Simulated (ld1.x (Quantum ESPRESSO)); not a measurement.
# A PAW potential for Pr, from input to tests

Do these settings give a usable potential? It is generated, then checked for transferability, scattering, ghosts and hardness.

The numbers are computed with ld1.x (Quantum ESPRESSO) 7.5 (PBE, scalar-relativistic, spin-unpolarised reference atom).

## 1. The atom and the settings

Typed settings, in words:

```json
{
 "element": "praseodymium (Pr, Z = 59)",
 "type": "PAW",
 "frozen core": "[Kr] 4d10",
 "valence charge": "13",
 "reference configuration": "4f3 5s2 5p6 5d0 6s1.75 6p0.25",
 "partial waves": "5s (bound): rcut 1.95, rcutus 2.20 bohr; 6s (bound): rcut 1.95, rcutus 2.20 bohr; 5p (bound): rcut 2.65, rcutus 2.80 bohr; 6p (bound): rcut 2.65, rcutus 2.80 bohr; 5d (bound, empty): rcut 2.80, rcutus 3.65 bohr; 5d channel at 2.8 Ry: rcut 2.80, rcutus 3.65 bohr; 4f (bound): rcut 1.00, rcutus 1.35 bohr; 4f channel at 0.35 Ry: rcut 1.00, rcutus 1.35 bohr",
 "local potential": "all-electron potential smoothed inside 1.50 bohr (lloc = -1)",
 "core correction": "a·sin(br)/r model core inside 0.85 bohr",
 "augmentation charge": "BESSEL, radius 0.95 bohr"
}
```

## 2. The generation run

The input, Pr.in:

```
 &input
   title='Pr', zed=59., rel=1, dft='PBE', iswitch=3,
   config='[Xe] 4f3 5d0 6s1.75 6p0.25',
   nld=4, rlderiv=3.95, eminld=-5.0, emaxld=5.0, deld=0.02
 /
 &inputp
   pseudotype=3, lpaw=.true., tm=.true., lloc=-1, rcloc=1.50,
   nlcc=.true., rcore=0.85,
   which_augfun='BESSEL', rmatch_augfun=0.95,
   file_pseudopw='Pr.UPF', file_wfcaegen='ae.wfc', file_wfcncgen='nc.wfc', file_beta='beta', file_chi='chi', file_wfcusgen='us.wfc'
 /
8
5S  1  0   2.00   0.00  1.95  2.20  0.0
6S  2  0   1.75   0.00  1.95  2.20  0.0
5P  2  1   6.00   0.00  2.65  2.80  0.0
6P  3  1   0.25   0.00  2.65  2.80  0.0
5D  3  2   0.00   0.00  2.80  3.65  0.0
5D  3  2   0.00   2.80  2.80  3.65  0.0
4F  4  3   3.00   0.00  1.00  1.35  0.0
4F  4  3   0.00   0.35  1.00  1.35  0.0
 &test
   configts(1)='4f3 5s2 5p6 5d0 6s1.75 6p0.25'
 /
```

Command:

```
$ ld1.x < Pr.in > Pr.out
```

Output in Pr.out (without the banner and most projector matrices):

```text
     Program LD1 v.7.5
     --------------------------- All-electron run ----------------------------

     Pr
     scalar relativistic calculation

     atomic number is 59.00
     dft =PBE   lsd =0 sic =0 latt =0  beta=0.20 tr2=1.0E-14
     Exchange-correlation= PBE
                           (   1   4   3   4   0   0   0)
     mesh =1255 r(mesh) =  99.23220 a.u. xmin = -7.00 dx = 0.01250
     1 Ry =  13.60569312 eV, c = 137.03599908

     n l     nl                  e(Ry)          e(Ha)          e(eV)
     1 0     1S 1( 2.00)     -3073.5566     -1536.7783    -41817.8674
     2 0     2S 1( 2.00)      -494.4747      -247.2374     -6727.6715
     2 1     2P 1( 6.00)      -442.4224      -221.2112     -6019.4633
     3 0     3S 1( 2.00)      -106.6953       -53.3476     -1451.6634
     3 1     3P 1( 6.00)       -90.2115       -45.1058     -1227.3903
     4 0     4S 1( 2.00)       -21.2246       -10.6123      -288.7756
     4 1     4P 1( 6.00)       -15.8405        -7.9203      -215.5216
     3 2     3D 1(10.00)       -67.0803       -33.5402      -912.6743
     5 0     5S 1( 2.00)        -2.8908        -1.4454       -39.3311
     5 1     5P 1( 6.00)        -1.6004        -0.8002       -21.7746
     4 2     4D 1(10.00)        -8.1432        -4.0716      -110.7935
     4 3     4F 1( 3.00)        -0.1133        -0.0566        -1.5410
     5 2     5D 1( 0.00)        -0.1657        -0.0828        -2.2541
     6 0     6S 1( 1.75)        -0.2670        -0.1335        -3.6325
     6 1     6P 1( 0.25)        -0.1021        -0.0511        -1.3894

     final scf error:  3.3E-15 reached in  35 iterations

     Etot =  -18474.627481 Ry,   -9237.313740 Ha, -251360.112062 eV

     Ekin =   19622.567913 Ry,    9811.283957 Ha,  266978.637315 eV
     Encl =  -44821.287610 Ry,  -22410.643805 Ha, -609824.684600 eV
     Eh   =    7155.585835 Ry,    3577.792918 Ha,   97356.704992 eV
     Exc  =    -431.493619 Ry,    -215.746810 Ha,   -5870.769769 eV

     normalization and overlap integrals

     s(1S/1S) =  1.000000  <r> =   0.0241  <r2> =    0.0008  r(max) =   0.0153
     s(2S/2S) =  1.000000  <r> =   0.1031  <r2> =    0.0125  r(max) =   0.0872
     s(2P/2P) =  1.000000  <r> =   0.0905  <r2> =    0.0100  r(max) =   0.0705
     s(3S/3S) =  1.000000  <r> =   0.2723  <r2> =    0.0847  r(max) =   0.2491
     s(3P/3P) =  1.000000  <r> =   0.2704  <r2> =    0.0848  r(max) =   0.2429
     s(4S/4S) =  1.000000  <r> =   0.6225  <r2> =    0.4371  r(max) =   0.5755
     s(4P/4P) =  1.000000  <r> =   0.6594  <r2> =    0.4944  r(max) =   0.6050
     s(3D/3D) =  1.000000  <r> =   0.2475  <r2> =    0.0722  r(max) =   0.2014
     s(5S/5S) =  1.000000  <r> =   1.5076  <r2> =    2.5563  r(max) =   1.3464
     s(5P/5P) =  1.000000  <r> =   1.7660  <r2> =    3.5441  r(max) =   1.5257
     s(4D/4D) =  1.000000  <r> =   0.7272  <r2> =    0.6139  r(max) =   0.6360
     s(4F/4F) =  1.000001  <r> =   1.2048  <r2> =    2.1278  r(max) =   0.6942
     s(5D/5D) =  1.000000  <r> =   3.2811  <r2> =   13.3146  r(max) =   2.2478
     s(6S/6S) =  1.000000  <r> =   4.4778  <r2> =   22.7303  r(max) =   3.8476
     s(6P/6P) =  1.000000  <r> =   6.1422  <r2> =   43.2589  r(max) =   5.0655

     ------------------------ End of All-electron run ------------------------

     --------------------- Generating PAW atomic setup --------------------

      Generating local potential from pseudized AE potential:
      Matching radius rcloc =   1.5000

      Local pseudo, rcloc= 1.488 Estimated cut-off energy=    11.16 Ry

      Computing core charge for nlcc:

       r > 0.86 : true rho core
       r < 0.86 : rho core = a sin(br)/r    a=  42.16  b=   3.01

      Integrated core pseudo-charge :  16.82
      Wfc-us  5S rcutus= 2.220  Estimated cut-off energy=    10.95 Ry
      Wfc-us  6S rcutus= 2.220  Estimated cut-off energy=    21.42 Ry
      Wfc-us  5P rcutus= 2.780  Estimated cut-off energy=    11.05 Ry
      Wfc-us  6P rcutus= 2.780  Estimated cut-off energy=    20.38 Ry
      Wfc-us  5D rcutus= 3.660  Estimated cut-off energy=     8.57 Ry
      Wfc-us  5D rcutus= 3.660  Estimated cut-off energy=    10.44 Ry
      Wfc-us  4F rcutus= 1.346  Estimated cut-off energy=    86.43 Ry
      Wfc-us  4F rcutus= 1.346  Estimated cut-off energy=    89.63 Ry

     Required augmentation: BESSEL   radius:    0.950000
     Suggested rho cutoff for augmentation: 167.49 Ry

     Estimated PAW energy = -507.860493 Ryd

     The PAW screened D coefficients
    12.66585     4.69822     0.00000     0.00000     0.00000     0.00000
     0.00000     0.00000
     4.69822     1.75192     0.00000     0.00000     0.00000     0.00000
     0.00000     0.00000
     0.00000     0.00000     1.26774     1.16360     0.00000     0.00000
     0.00000     0.00000
     0.00000     0.00000     1.16360     0.64142     0.00000     0.00000
     0.00000     0.00000
     0.00000     0.00000     0.00000     0.00000     0.01033     0.05368
     0.00000     0.00000
     0.00000     0.00000     0.00000     0.00000     0.05368     0.39482
     0.00000     0.00000
     0.00000     0.00000     0.00000     0.00000     0.00000     0.00000
    -2.23361    -1.30937
     0.00000     0.00000     0.00000     0.00000     0.00000     0.00000
    -1.30937    -0.76302

     The PAW descreened D coefficients (US)
    -3.54809    -1.41810     0.00000     0.00000     0.00000     0.00000
     0.00000     0.00000
    -1.41810    -0.61120     0.00000     0.00000     0.00000     0.00000
     0.00000     0.00000
     0.00000     0.00000     3.19433    -1.61354     0.00000     0.00000
     0.00000     0.00000
     0.00000     0.00000    -1.61354    -1.50866     0.00000     0.00000
     0.00000     0.00000
     0.00000     0.00000     0.00000     0.00000     3.87440     4.28451
     0.00000     0.00000
     0.00000     0.00000     0.00000     0.00000     4.28451     1.91431
     0.00000     0.00000
     0.00000     0.00000     0.00000     0.00000     0.00000     0.00000
     4.98683     3.25236
     0.00000     0.00000     0.00000     0.00000     0.00000     0.00000
     3.25236     2.11886

     ------------------- End of pseudopotential generation -------------------

     [... the all-electron block is printed once more ...]


     Computing logarithmic derivative in   3.96986
     Computing logarithmic derivative in   3.96986
     Computing the partial wave expansion
     R is outside the sphere for l=    0 j= 0.00
     R is outside the sphere for l=    0 j= 0.00
     R is outside the sphere for l=    1 j= 0.00
     R is outside the sphere for l=    1 j= 0.00
     R is outside the sphere for l=    2 j= 0.00
     R is outside the sphere for l=    2 j= 0.00
     R is outside the sphere for l=    3 j= 0.00
     R is outside the sphere for l=    3 j= 0.00

     ---------------------- Testing the pseudopotential ----------------------

     Pr
     scalar relativistic calculation

     atomic number is 59.00   valence charge is 13.00
     dft = SLA  PW   PBX  PBC   lsd =0 sic =0 latt =0  beta=0.20 tr2=1.0E-14
     mesh =1255 r(mesh) =  99.23220 xmin = -7.00 dx = 0.01250

     n l     nl             e AE (Ry)        e PS (Ry)    De AE-PS (Ry)
     4 3     4F   1( 3.00)       -0.11326       -0.11345        0.00019
     1 0     5S   1( 2.00)       -2.89078       -2.89086        0.00008
     2 1     5P   1( 6.00)       -1.60041       -1.60052        0.00012
     3 2     5D   1( 0.00)       -0.16567       -0.16569        0.00001
     2 0     6S   1( 1.75)       -0.26699       -0.26702        0.00003
     3 1     6P   1( 0.25)       -0.10212       -0.10214        0.00002

     eps = 2.3E-15  iter = 14

     Etot =  -18474.627481 Ry,   -9237.313740 Ha, -251360.112062 eV
     Etotps =  -507.860476 Ry,    -253.930238 Ha,   -6909.793786 eV

     Ekin =     180.941448 Ry,      90.470724 Ha,    2461.833808 eV
     Encl =    -338.932293 Ry,    -169.466146 Ha,   -4611.408768 eV
     Ehrt =      81.623536 Ry,      40.811768 Ha,    1110.544776 eV
     Ecxc =    -431.493166 Ry,    -215.746583 Ha,   -5870.763603 eV
     (Ecc =     -41.796810 Ry,     -20.898405 Ha,    -568.674566 eV)

     ---------------------- End of pseudopotential test ----------------------
```

It took 3.3 s on 1 thread of Intel Xeon at 2.60GHz, shared host. (Generation and the later configuration tests together.)

Partial waves on a coarse radial grid (AE all-electron, PS pseudo):

```
r (bohr)    6s AE    6s PS    5d AE   5d PS
   0.182  -0.0989  -0.1480   0.1459  0.0008
   0.365   0.0795  -0.2763  -0.1168  0.0063
   0.548   0.1382  -0.3678  -0.2420  0.0206
   0.730  -0.0115  -0.4130  -0.1583  0.0462
   0.912  -0.1650  -0.4110   0.0062  0.0844
   1.095  -0.2413  -0.3673   0.1739  0.1347
   1.277  -0.2392  -0.2928   0.3133  0.1942
   1.460  -0.1817  -0.1985   0.4193  0.2599
   1.642  -0.0937  -0.0960   0.4926  0.3262
   1.825   0.0071   0.0081   0.5394  0.3891
   2.007   0.1072   0.1076   0.5650  0.4437
   2.190   0.2002   0.2002   0.5751  0.4869
   2.372   0.2813   0.2813   0.5740  0.5165
   2.555   0.3502   0.3502   0.5652  0.5323
   2.738   0.4063   0.4063   0.5510  0.5353
   2.920   0.4504   0.4504   0.5337  0.5279
   3.102   0.4837   0.4837   0.5144  0.5131
   3.285   0.5080   0.5080   0.4940  0.4940
   3.468   0.5241   0.5241   0.4732  0.4733
   3.650   0.5332   0.5332   0.4525  0.4525
   3.832   0.5363   0.5363   0.4319  0.4319
   4.015   0.5342   0.5342   0.4115  0.4115
   4.198   0.5276   0.5276   0.3913  0.3913
   4.380   0.5173   0.5173   0.3716  0.3716
   4.562   0.5039   0.5039   0.3523  0.3523
   4.745   0.4880   0.4880   0.3333  0.3333
```

## 3. Configuration tests

The input, Pr.test.in:

```
 &input
   title='Pr', zed=59., rel=1, dft='PBE', iswitch=2,
   config='[Xe] 4f3 5d0 6s1.75 6p0.25'
 /
 &test
   file_pseudo='Pr.UPF', nconf=8,
   configts(1)='4f3 5s2 5p6 5d0 6s1.75 6p0.25',
   configts(2)='4f3 5s2 5p6 5d0 6s2 6p0',
   configts(3)='4f3 5s2 5p6 5d0 6s1 6p0',
   configts(4)='4f3 5s2 5p6 5d0 6s0 6p0',
   configts(5)='4f4 5s2 5p6 5d0 6s0 6p0',
   configts(6)='4f3 5s2 5p5 5d0 6s2 6p0',
   configts(7)='4f2 5s2 5p6 5d1 6s1 6p0',
   configts(8)='4f2 5s2 5p6 5d1 6s2 6p0'
 /
```

Command:

```
$ ld1.x < Pr.test.in > Pr.test.out
```

Pr.test.out, the pseudopotential blocks:

```text
     ---------------------- Testing the pseudopotential ----------------------

     Pr
     scalar relativistic calculation

     atomic number is 59.00   valence charge is 13.00
     dft =SLA  PW   PBX  PBC   lsd =0 sic =0 latt =0  beta=0.20 tr2=1.0E-14
     mesh =1255 r(mesh) =  99.23220 xmin = -7.00 dx = 0.01250

     n l     nl             e AE (Ry)        e PS (Ry)    De AE-PS (Ry)
     4 3     4F   1( 3.00)       -0.11326       -0.11345        0.00019
     1 0     5S   1( 2.00)       -2.89078       -2.89086        0.00008
     2 1     5P   1( 6.00)       -1.60041       -1.60052        0.00012
     3 2     5D   1( 0.00)       -0.16567       -0.16569        0.00001
     2 0     6S   1( 1.75)       -0.26699       -0.26702        0.00003
     3 1     6P   1( 0.25)       -0.10212       -0.10214        0.00002

     eps = 4.2E-15  iter = 14

     Etot =  -18474.627481 Ry,   -9237.313740 Ha, -251360.112062 eV
     Etotps =  -507.860476 Ry,    -253.930238 Ha,   -6909.793785 eV

     Ekin =     180.941448 Ry,      90.470724 Ha,    2461.833810 eV
     Encl =    -338.932293 Ry,    -169.466146 Ha,   -4611.408768 eV
     Ehrt =      81.623536 Ry,      40.811768 Ha,    1110.544776 eV
     Ecxc =    -431.493166 Ry,    -215.746583 Ha,   -5870.763603 eV
     (Ecc =     -41.796810 Ry,     -20.898405 Ha,    -568.674566 eV)

     ---------------------- End of pseudopotential test ----------------------

     ---------------------- Testing the pseudopotential ----------------------

     Pr
     scalar relativistic calculation

     atomic number is 59.00   valence charge is 13.00
     dft =SLA  PW   PBX  PBC   lsd =0 sic =0 latt =0  beta=0.20 tr2=1.0E-14
     mesh =1255 r(mesh) =  99.23220 xmin = -7.00 dx = 0.01250

     n l     nl             e AE (Ry)        e PS (Ry)    De AE-PS (Ry)
     4 3     4F   1( 3.00)       -0.09188       -0.09211        0.00022
     1 0     5S   1( 2.00)       -2.86836       -2.86848        0.00013
     2 1     5P   1( 6.00)       -1.57816       -1.57831        0.00015
     3 2     5D   1( 0.00)       -0.14869       -0.14891        0.00022
     2 0     6S   1( 2.00)       -0.25442       -0.25447        0.00005
     3 1     6P   1( 0.00)       -0.09148       -0.09150        0.00002

     eps = 3.5E-15  iter = 15

     Etot =  -18474.668431 Ry,   -9237.334216 Ha, -251360.669225 eV
     Etotps =  -507.901444 Ry,    -253.950722 Ha,   -6910.351183 eV
     dEtot_ae =      -0.040951 Ry
     dEtot_ps =      -0.040968 Ry,   Delta E=       0.000017 Ry

     Ekin =     180.960007 Ry,      90.480003 Ha,    2462.086319 eV
     Encl =    -339.248543 Ry,    -169.624271 Ha,   -4615.711566 eV
     Ehrt =      81.896999 Ry,      40.948500 Ha,    1114.265439 eV
     Ecxc =    -431.509907 Ry,    -215.754954 Ha,   -5870.991375 eV
     (Ecc =     -41.796810 Ry,     -20.898405 Ha,    -568.674566 eV)

     ---------------------- End of pseudopotential test ----------------------

     ---------------------- Testing the pseudopotential ----------------------

     Pr
     scalar relativistic calculation

     atomic number is 59.00   valence charge is 13.00
     dft =SLA  PW   PBX  PBC   lsd =0 sic =0 latt =0  beta=0.20 tr2=1.0E-14
     mesh =1255 r(mesh) =  99.23220 xmin = -7.00 dx = 0.01250

     n l     nl             e AE (Ry)        e PS (Ry)    De AE-PS (Ry)
     4 3     4F   1( 3.00)       -0.51664       -0.51348       -0.00316
     1 0     5S   1( 2.00)       -3.29890       -3.30001        0.00111
     2 1     5P   1( 6.00)       -2.00786       -2.00718       -0.00068
     3 2     5D   1( 0.00)       -0.53977       -0.53900       -0.00077
     2 0     6S   1( 1.00)       -0.59394       -0.59420        0.00026
     3 1     6P   1( 0.00)       -0.38207       -0.38264        0.00057

     eps = 9.0E-15  iter = 19

     Etot =  -18474.247966 Ry,   -9237.123983 Ha, -251354.948499 eV
     Etotps =  -507.480684 Ry,    -253.740342 Ha,   -6904.626447 eV
     dEtot_ae =       0.379515 Ry
     dEtot_ps =       0.379792 Ry,   Delta E=      -0.000277 Ry

     Ekin =     181.031232 Ry,      90.515616 Ha,    2463.055387 eV
     Encl =    -333.849876 Ry,    -166.924938 Ha,   -4542.258956 eV
     Ehrt =      76.604510 Ry,      38.302255 Ha,    1042.257456 eV
     Ecxc =    -431.266550 Ry,    -215.633275 Ha,   -5867.680333 eV
     (Ecc =     -41.796810 Ry,     -20.898405 Ha,    -568.674566 eV)

     ---------------------- End of pseudopotential test ----------------------
```

5 tests gave no usable energy difference (4f3 5s2 5p6 5d0 6s0 6p0; 4f4 5s2 5p6 5d0 6s0 6p0; 4f3 5s2 5p5 5d0 6s2 6p0; 4f2 5s2 5p6 5d1 6s1 6p0; others); the test run stopped with "negative rho".

Energies count from the reference configuration 4f3 5s2 5p6 5d0 6s1.75 6p0.25; the error is all-electron less pseudo.

```tsv
valence configuration	charge	ΔE all-electron (eV)	error AE − PS (meV)
4f3 5s2 5p6 5d0 6s2 6p0	0	-0.557	+0.2
4f3 5s2 5p6 5d0 6s1 6p0	+1	5.164	-3.8
```

## 4. Scattering by logarithmic derivatives

Taken from the files of the generation run. The phase is arctan(r·u′/u) with u = r·R, unwrapped, with energies in Ry. A pole is an energy at which the radial function vanishes at the test radius. The pseudo phase is shifted by a multiple of π to meet the all-electron one at the reference energy. Levels narrower than the energy grid can be missing from the poles. Left out: s, p, where the overlap operator is not positive , so their phases aren't trusted. The last column is the largest difference on the grid between −1 and +1 Ry.

| channel | radius (bohr) | reference (Ry) | poles AE | poles PS | window around the reference with phases within 0.05 rad (Ry) | largest difference near zero (rad) |
| --- | --- | --- | --- | --- | --- | --- |
| d | 3.97 | -0.17 | 0.12, 2.91 | 0.12, 2.91 | below 1.0 | 0.037 |
| f | 3.97 | -0.11 | -0.09, 1.89 | -0.09, 1.89 | the whole range | 0.001 |

Phases (rad) along the scan:

```
E (Ry)    d AE    d PS    f AE    f PS
 -5.00   1.457   1.457   1.462   1.462
 -4.48   1.450   1.450   1.456   1.456
 -3.96   1.442   1.442   1.449   1.449
 -3.44   1.433   1.432   1.441   1.441
 -2.92   1.420   1.420   1.431   1.431
 -2.40   1.403   1.403   1.419   1.419
 -1.88   1.379   1.379   1.402   1.402
 -1.36   1.340   1.339   1.378   1.378
 -0.84   1.254   1.252   1.340   1.340
 -0.32   0.604   0.601   1.250   1.250
  0.20  -1.628  -1.631  -1.956  -1.956
  0.72  -1.893  -1.906  -2.691  -2.691
  1.24  -2.898  -3.017  -4.397  -4.397
  1.76  -4.392  -4.405  -4.676  -4.676
  2.28  -4.611  -4.612  -4.805  -4.806
  2.80  -4.698  -4.698  -5.000  -5.001
  3.32  -4.760  -4.762  -6.606  -6.614
  3.84  -4.829  -4.845  -7.636  -7.637
  4.36  -4.963  -5.145  -7.774  -7.774
  4.88  -5.758  -7.556  -7.838  -7.838
```

## 5. Cutoff and ghost test in a Bessel basis

This step uses the generator's waves and projectors in a separate script. Basis: spherical Bessel functions vanishing at 20 bohr, q² up to the cutoff; potential fixed at the reference.

No cutoffs are read. The overlap operator is not positive in s, p (lowest eigenvalue -0.244), so the test is not defined there. The ghost test is not conclusive.

## 6. What came out

| quantity | value |
| --- | --- |
| cutoffs | not determined |
| bound ghosts | not determined |
| largest test error (AE − PS) | -3.8 meV, for 4f3 5s2 5p6 5d0 6s1 6p0 (5 tests unsolved) |
| largest phase difference near zero energy, channels read | 0.037 rad |
| lowest eigenvalue of the overlap (Bessel basis) | -0.244 (p) |

In words: The overlap operator is not positive definite in s, p, so a plane-wave run would break down once the basis is large enough. The worst unpolarised test, 4f3 5s2 5p6 5d0 6s1 6p0, is off by 3.8 meV on 5.2 eV; by total energies transferability rates as very good where solved. The test run broke off, so later configurations gave nothing; the verdict rests on few tests. No cutoffs are read. Ghosts could not be judged. Near zero energy the largest phase difference among the channels read is 0.04 rad, in the d channel. These are tests on the free atom; a crystal test is still owed.
